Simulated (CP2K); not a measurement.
# SiAsH3O (SMILES O1[SiH2][AsH]1) at PM6, part 2 of 2

CP2K 2026.2. The steps go on from the part before.

## (3) The doublet anion, same level

molecule.xyz reads:

```xyz
6

O      0.722650    -1.025760     0.077180
Si    -0.273880    -0.001830    -0.677660
As    -0.259100    -0.290400     1.571710
H     -1.303400    -0.656560    -1.471230
H      0.392010     1.132920    -1.300460
H      0.721720     0.841630     1.800450
```

run.inp reads:

```
&GLOBAL
  PROJECT run
  RUN_TYPE ENERGY
  PRINT_LEVEL MEDIUM
&END GLOBAL

&FORCE_EVAL
  METHOD QUICKSTEP
  &DFT
    CHARGE -1
    MULTIPLICITY 2
    UKS T
    &QS
      METHOD PM6
      EPS_DEFAULT 1.0E-10
      &SE
        &COULOMB
          CUTOFF [angstrom] 50
          RC_RANGE [angstrom] 0
        &END COULOMB
        &EXCHANGE
          CUTOFF [angstrom] 50
          RC_RANGE [angstrom] 0
        &END EXCHANGE
      &END SE
    &END QS
    &POISSON
      PERIODIC NONE
      POISSON_SOLVER ANALYTIC
    &END POISSON
    &SCF
      SCF_GUESS ATOMIC
      EPS_SCF 1.0E-07
      MAX_SCF 80
      &DIAGONALIZATION
        ALGORITHM STANDARD
      &END DIAGONALIZATION
      &MIXING
        METHOD DIRECT_P_MIXING
        ALPHA 0.4
      &END MIXING
    &END SCF
    &PRINT
      &MOMENTS
        PERIODIC F
        REFERENCE COM
        MAX_MOMENT 1
      &END MOMENTS
      &MO ON
        ENERGIES T
        OCCUPATION_NUMBERS T
        NDIGITS 6
        &EACH
          QS_SCF 0
        &END EACH
        ADD_LAST NUMERIC
      &END MO
      &HIRSHFELD OFF
      &END HIRSHFELD
    &END PRINT
  &END DFT
  &SUBSYS
    &CELL
      ABC 10 10.2 11.3
      PERIODIC NONE
    &END CELL
    &TOPOLOGY
      COORD_FILE_NAME molecule.xyz
      COORD_FILE_FORMAT XYZ
      &CENTER_COORDINATES
      &END CENTER_COORDINATES
    &END TOPOLOGY
  &END SUBSYS
&END FORCE_EVAL
```

Launch:

```bash
$ OMP_NUM_THREADS=1 cp2k.psmp -i run.inp > run.out 2>&1
```

Log:

```text
CP2K| version string:                                       CP2K version 2026.2
 CP2K| Input file name                                                   run.inp

 GLOBAL| Basis set file name                                           BASIS_SET
 GLOBAL| Potential file name                                           POTENTIAL
 GLOBAL| Coordinate file name                                       molecule.xyz
 GLOBAL| Method name                                                        CP2K
 GLOBAL| Project name                                                        run
 GLOBAL| Run type                                                         ENERGY
 GLOBAL| FFT library                                                       FFTW3
 GLOBAL| Diagonalization library                                       ScaLAPACK
 GLOBAL| Global print level                                               MEDIUM
 GLOBAL| Total number of message passing processes                             1
 GLOBAL| Number of threads for this process                                    1
 GLOBAL| CPU model name                                                  UNKNOWN

 CELL| Volume [angstrom^3]:                                          1152.600000
 CELL| Vector a [angstrom]:      10.000     0.000     0.000   |a| =    10.000000
 CELL| Vector b [angstrom]:       0.000    10.200     0.000   |b| =    10.200000
 CELL| Vector c [angstrom]:       0.000     0.000    11.300   |c| =    11.300000
 CELL| Angle (b,c), alpha [degree]:                                    90.000000
 CELL| Angle (a,c), beta  [degree]:                                    90.000000
 CELL| Angle (a,b), gamma [degree]:                                    90.000000
 CELL| Numerically orthorhombic:                                             YES
 CELL| Periodicity                                                          NONE

 GENERATE|  Preliminary Number of Bonds generated:                             0
 GENERATE|  Achieved consistency in connectivity generation.

                                   2008 - 2015

 SEMIEMPIRICAL|                             Coulomb Integral cutoff/taper values
 SEMIEMPIRICAL| Cutoff [a.u.]                                             94.486
 SEMIEMPIRICAL| Taper  [a.u.]                                             94.486
 SEMIEMPIRICAL| Range  [a.u.]                                              0.000

 SEMIEMPIRICAL|                            Exchange Integral cutoff/taper values
 SEMIEMPIRICAL| Cutoff [a.u.]                                             94.486
 SEMIEMPIRICAL| Taper  [a.u.]                                             94.486
 SEMIEMPIRICAL| Range  [a.u.]                                              0.000

 ATOMIC KIND INFORMATION

  1. Atomic kind: O                                     Number of atoms:       1

     Orbital Basis Set                                             Oxygen_STO-6G

       Number of orbital shell sets:                                           2
       Number of orbital shells:                                               2
       Number of primitive Cartesian functions:                               12
       Number of Cartesian basis functions:                                    4
       Number of spherical basis functions:                                    4
       Norm type:                                                              2

     AE Potential information for                                         Oxygen
       Gaussian exponent of the core charge distribution:               3.753049
       Electronic configuration (s p d ...):                       2   4   0   0

  2. Atomic kind: Si                                    Number of atoms:       1

     Orbital Basis Set                                            Silicon_STO-6G

       Number of orbital shell sets:                                           3
       Number of orbital shells:                                               3
       Number of primitive Cartesian functions:                               18
       Number of Cartesian basis functions:                                   10
       Number of spherical basis functions:                                    9
       Norm type:                                                              2

     AE Potential information for                                        Silicon
       Gaussian exponent of the core charge distribution:               1.623245
       Electronic configuration (s p d ...):                       2   2   0   0

  3. Atomic kind: As                                    Number of atoms:       1

     Orbital Basis Set                                            Arsenic_STO-6G

       Number of orbital shell sets:                                           3
       Number of orbital shells:                                               3
       Number of primitive Cartesian functions:                               18
       Number of Cartesian basis functions:                                   10
       Number of spherical basis functions:                                    9
       Norm type:                                                              2

     AE Potential information for                                        Arsenic
       Gaussian exponent of the core charge distribution:               1.388889
       Electronic configuration (s p d ...):                       2   3   0   0

  4. Atomic kind: H                                     Number of atoms:       3

     Orbital Basis Set                                           Hydrogen_STO-6G

[... 85 lines left out ...]
  Step     Update method      Time    Convergence         Total energy    Change
[... 69 lines left out ...]
  *** SCF run converged in    67 steps ***

  Core-core repulsion energy [eV]:                            657.44478344079153
  Core Hamiltonian energy [eV]:                              -893.75704453485855
  Two-electron integral energy [eV]:                         -589.59717217941409
  Electronic energy [eV]:                                   -1188.55563062456554

  Total energy [eV]:                                         -531.11084718377413

  Atomic reference energy [eV]:                               529.42121249419711
  Heat of formation [kcal/mol]:                               -38.96390466453058

 MO| ALPHA EIGENVALUES AND OCCUPATION NUMBERS
 MO|
 MO|  Index      Eigenvalue [a.u.]        Eigenvalue [eV]             Occupation
 MO|      1              -0.856902             -23.317487               1.000000
 MO|      2              -0.480294             -13.069458               1.000000
 MO|      3              -0.437571             -11.906924               1.000000
[... 6 lines of this table left out ...]
 MO|     10              -0.039578              -1.076967               1.000000
 MO| Sum:                                                              10.000000
 MO| E(Fermi):           -0.039578 a.u.         -1.076967 eV

 MO| BETA EIGENVALUES AND OCCUPATION NUMBERS
 MO|
 MO|  Index      Eigenvalue [a.u.]        Eigenvalue [eV]             Occupation
 MO|      1              -0.841578             -22.900489               1.000000
 MO|      2              -0.479809             -13.056268               1.000000
 MO|      3              -0.432412             -11.766517               1.000000
[... 5 lines of this table left out ...]
 MO|      9              -0.115618              -3.146137               1.000000
 MO| Sum:                                                               9.000000
 MO| E(Fermi):           -0.115618 a.u.         -3.146137 eV

 POPULATION ANALYSIS

 # Atom  Element  Kind  Atomic population (alpha,beta)   Net charge  Spin moment
      1     O        1           3.373063     3.286573    -0.659636     0.086490
      2     Si       2           2.317235     1.975222    -0.292457     0.342013
      3     As       3           2.747386     2.203454     0.049160     0.543932
      4     H        4           0.522128     0.502119    -0.024247     0.020010
      5     H        4           0.524158     0.502838    -0.026996     0.021320
      6     H        4           0.516030     0.529794    -0.045825    -0.013764
 # Total charge and spin        10.000000     9.000000    -1.000000

 SE_DIPOLE| Dipole type                                             non-periodic
 SE_DIPOLE| Moment [a.u.]           0.59511984      -0.66265854      -1.38864781
 SE_DIPOLE| Moment [Debye]          1.51264360      -1.68430985      -3.52959034
 SE_DIPOLE| Derivative [a.u.]       0.00000000       0.00000000       0.00000000

 ENERGY| Total FORCE_EVAL ( QS ) energy [hartree]            -19.517965348014030

 MEMORY| Estimated peak process memory [MiB]                                 138

 -------------------------------------------------------------------------------
 ----                             MULTIGRID INFO                            ----
 -------------------------------------------------------------------------------
 total grid count     :          2970              cutoff [a.u.]            1.00

 -------------------------------------------------------------------------------
 -                                                                             -
 -                                T I M I N G                                  -
 -                                                                             -
 -------------------------------------------------------------------------------
 SUBROUTINE                       CALLS  ASD         SELF TIME        TOTAL TIME
                                MAXIMUM       AVERAGE  MAXIMUM  AVERAGE  MAXIMUM
 CP2K                                 1  1.0    0.002    0.002    0.122    0.122
 qs_energies                          1  2.0    0.000    0.000    0.115    0.115
 scf_env_do_scf                       1  3.0    0.000    0.000    0.114    0.114
 scf_env_do_scf_inner_loop           67  4.0    0.002    0.002    0.114    0.114
 qs_scf_new_mos                      67  5.0    0.000    0.000    0.075    0.075
 calculate_dm_sparse                134  6.0    0.000    0.000    0.039    0.039
 cp_dbcsr_plus_fm_fm_t              134  7.0    0.001    0.001    0.039    0.039
 qs_ks_update_qs_env                 67  5.0    0.000    0.000    0.033    0.033
 dbcsr_multiply_generic             134  8.0    0.003    0.003    0.031    0.031
 rebuild_ks_matrix                   67  6.0    0.000    0.000    0.031    0.031
 build_se_fock_matrix                67  7.0    0.001    0.001    0.031    0.031
 build_fock_matrix_coulomb           67  8.0    0.007    0.007    0.023    0.023
 make_m2s                           268  9.0    0.001    0.001    0.013    0.013
 eigensolver_simple                 134  6.0    0.003    0.003    0.012    0.012
 qs_diis_b_step                      66  6.0    0.001    0.001    0.012    0.012
 -------------------------------------------------------------------------------

 -------------------------------------------------------------------------------
```

Wall time 0.32 s (1 thread of Arm Neoverse V2, shared host).

## (4) Outcome

The summary covers parts 1 to 2.

At PM6:

| quantity | value |
| --- | --- |
| singlet SiAsH3O: total energy | -19.49025 Eh |
| singlet SiAsH3O: dipole moment | 3.84 D |
| singlet SiAsH3O: HOMO energy | -8.81 eV |
| singlet SiAsH3O: LUMO energy | -0.46 eV |
| singlet SiAsH3O: HOMO–LUMO gap | 8.34 eV |
| singlet SiAsH3O: heat of formation | -21.6 kcal/mol |
| doublet anion: total energy | -19.51797 Eh |
| doublet anion: HOMO energy (highest over α and β) | -1.08 eV |
| doublet anion: heat of formation | -39.0 kcal/mol |
| vertical electron affinity (to the doublet anion) | 0.754 eV |

In words: At fixed nuclei the extra electron is bound by 0.75 eV (72.8 kJ/mol). A minimal valence basis can't be trusted even for the sign of an electron affinity.
